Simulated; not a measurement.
# La2Au: from a guess to a relaxed structure, part 3 of 3

The task: take a trial cell of La2Au to zero force and stress.

DFT PBE, scalar-relativistic, plane waves, PAW. Earlier steps stand in the parts before.

### Step 4. Final relaxation

The end of the coarse run is made exact in the group found at a tolerance of 0.06 Å and reduced to its primitive cell.

input.yaml

```yaml
crystal:
  lattice:
    - [3.4771319189, 0.0, 0.0]
    - [-1.7385659594, 3.0112845741, 0.0]
    - [0.0, 0.0, 9.1344230724]
  atoms:
    - { symbol: La, position: [0.0, 0.0, 0.1819603395] }
    - { symbol: La, position: [0.0, 0.0, 0.8180396605] }
    - { symbol: Au, position: [0.0, 0.0, 0.5] }
basis:
  ecutwfc: 420
kpoints:
  mp_grid: { grid: [15, 15, 6] }
hamiltonian:
  xc: pbe
scf:
  occupations: { method: gaussian, width: 0.1 }
output:
  forces: true
  stress: true
  eigenvalues: true
relax:
  adjacent_minimum: "off"
  f_tol: 0.01
  max_steps: 80
  cell: { stress_tol: 0.05 }
```

The run is started by

```console
$ dft run input.yaml --threads 1 --pin off --max-ram 2048MiB --backend cpu --events-out ev --progress --plain --runs-dir out
```

Output (excerpt; [...] marks lines left out):

```text
Warning: RAYON_NUM_THREADS=1 ignored (pool sized by the plan → 1); use --threads N
[...]
Pseudopotentials: kind: paw
Pseudopotential: La, paw, valence charge 11, recommended cutoff 420 eV (normal), La.paw
Pseudopotential: Au, paw, valence charge 19, recommended cutoff 420 eV (normal), Au.paw
Functional definition: PBE
[...]
Crystal: 3 atoms, lattice volume = 95.643 Å³
[...]
  cell:  # Å, volume = 95.4376 Å³
    - [3.466245227760822, -2.8777112523702082e-11, 3.148343306883427e-33]
    - [-1.7331226138554892, 3.001856423001837, 3.810226881522055e-33]
    - [8.206581703543042e-33, 1.6333021007637418e-32, 9.17213668804201]
  atoms:
    - { symbol: La, position: [2.981964258423622e-34, -1.2880247015758484e-35, 0.1831095022838457] }
    - { symbol: La, position: [-2.8852086880703617e-34, 1.37685399136867e-35, 0.816890497716154] }
    - { symbol: Au, position: [-9.675557035326352e-36, -8.882928979285579e-37, 0.4999999999999999] }
```

Wall time 60 s (1 thread of Arm Neoverse V2, shared host); peak memory 0.51 GiB.

The steps of the relaxation:

```csv
step,E - E(step 1) (eV/cell),largest force component (eV/Å),pressure (GPa),volume (Å³)
1,0.0000,0.0310,-0.06,95.64
2,-0.0010,0.0000,0.00,95.47
3,-0.0010,0.0004,-0.01,95.44
4,-0.0010,0.0003,-0.01,95.44
```

Step 1 is the start. Step 4 repeats the geometry before it on a plane-wave basis chosen anew for that cell, so its energy need not be comparable with the rows above.

|  | before | after | change |
| --- | --- | --- | --- |
| a (Å) | 3.477 | 3.466 | -0.3 % |
| b (Å) | 3.477 | 3.466 | -0.3 % |
| c (Å) | 9.134 | 9.172 | +0.4 % |
| volume (Å³/atom) | 31.88 | 31.81 | -0.2 % |
| shortest distance (Å) | 2.905 | 2.907 | +0.1 % |
| space group (0.01 Å) | P6/mmm | P6/mmm | same |

The run keeps the 24 symmetry operations of the start, so it could not have lowered the symmetry.

### Step 5. Changing settings: ecutwfc 700 eV, chi_scale 0.1

input.yaml

```yaml
crystal:
  lattice:
    - [3.4662452278, 0.0, 0.0]
    - [-1.7331226139, 3.001856423, 0.0]
    - [0.0, 0.0, 9.172136688]
  atoms:
    - { symbol: La, position: [0.0, 0.0, 0.1831095023] }
    - { symbol: La, position: [0.0, 0.0, 0.8168904977] }
    - { symbol: Au, position: [0.0, 0.0, 0.5] }
basis:
  ecutwfc: "700 eV"
kpoints:
  mp_grid: { grid: [15, 15, 6] }
hamiltonian:
  xc: pbe
scf:
  occupations: { method: gaussian, width: 0.1 }
  initial_density: { chi_scale: 0.1 }
output:
  forces: true
  eigenvalues: true
  stress: true
```

The run is started by

```console
$ dft run input.yaml --threads 1 --pin off --max-ram 2048MiB --backend cpu --events-out ev --progress --plain --runs-dir out
```

Output (excerpt; [...] marks lines left out):

```text
Warning: RAYON_NUM_THREADS=1 ignored (pool sized by the plan → 1); use --threads N
[...]
Pseudopotentials: kind: paw
Pseudopotential: La, paw, valence charge 11, recommended cutoff 420 eV (normal), La.paw
Pseudopotential: Au, paw, valence charge 19, recommended cutoff 420 eV (normal), Au.paw
Functional definition: PBE
[...]
Crystal: 3 atoms, lattice volume = 95.438 Å³
[...]
Fermi energy:    11.820873 eV
[...]
--- Forces (eV/Å), atoms counted from 1 ---
  atom   1  La     0.00000000     0.00000000     0.00074793
  atom   2  La     0.00000000     0.00000000    -0.00074793
  atom   3  Au    -0.00000000    -0.00000000     0.00000000
[...]
--- Stress (GPa, compression-positive) ---
       -0.007508       0.000000       0.000000
        0.000000      -0.007508       0.000000
        0.000000       0.000000      -0.013091
  P = ⅓ Tr σ = -0.0094 GPa (-0.094 kbar)
--- Band table (eV; the first three rows and the last of 108) ---
[... band rows left out ...]
[...]
```

Run time: 70 s. Hardware: 1 thread of Arm Neoverse V2, shared host; peak memory 0.67 GiB.

| run | ending | energy change | pressure (GPa) | gap (eV) | force (eV/Å) | cycles | time |
| --- | --- | --- | --- | --- | --- | --- | --- |
| step 4 | converged | 0 | 0.0 | 0.00 | 0.00 | - | 60 s |
| variant | converged | -0.9 meV/atom | 0.0 | 0.00 | 0.00 | 15 | 70 s |

Changing the cutoff and start moves the energy by -0.9 meV/atom. More plane waves (700 against 420 eV) lower the energy, so the reference carries about that much basis error.

### Step 6. What came out

This closing draws on all 3 parts. Changes of volume or cell count from the first structure of part 1.

```
                              quantity                                                                       value
symmetry at the end (tolerance 0.05 Å)                                                space group P6/mmm (No. 191)
                     conventional cell  a = 3.466 Å, b = 3.466 Å, c = 9.172 Å, α = 90.00°, β = 90.00°, γ = 120.00°
                                volume                                                               31.81 Å³/atom
              energy over the elements                                                               +0.20 eV/atom
                       gap on the mesh                                                                none (metal)
```

The space group P6/mmm (No. 191) is kept, and the volume per atom grows by 17.5 % from the first guess. With a positive formation energy it can't be a ground state. No finished test with a distortion of lower symmetry is shown, so the end may be a saddle point. Spin-orbit coupling is left out for Au, La.
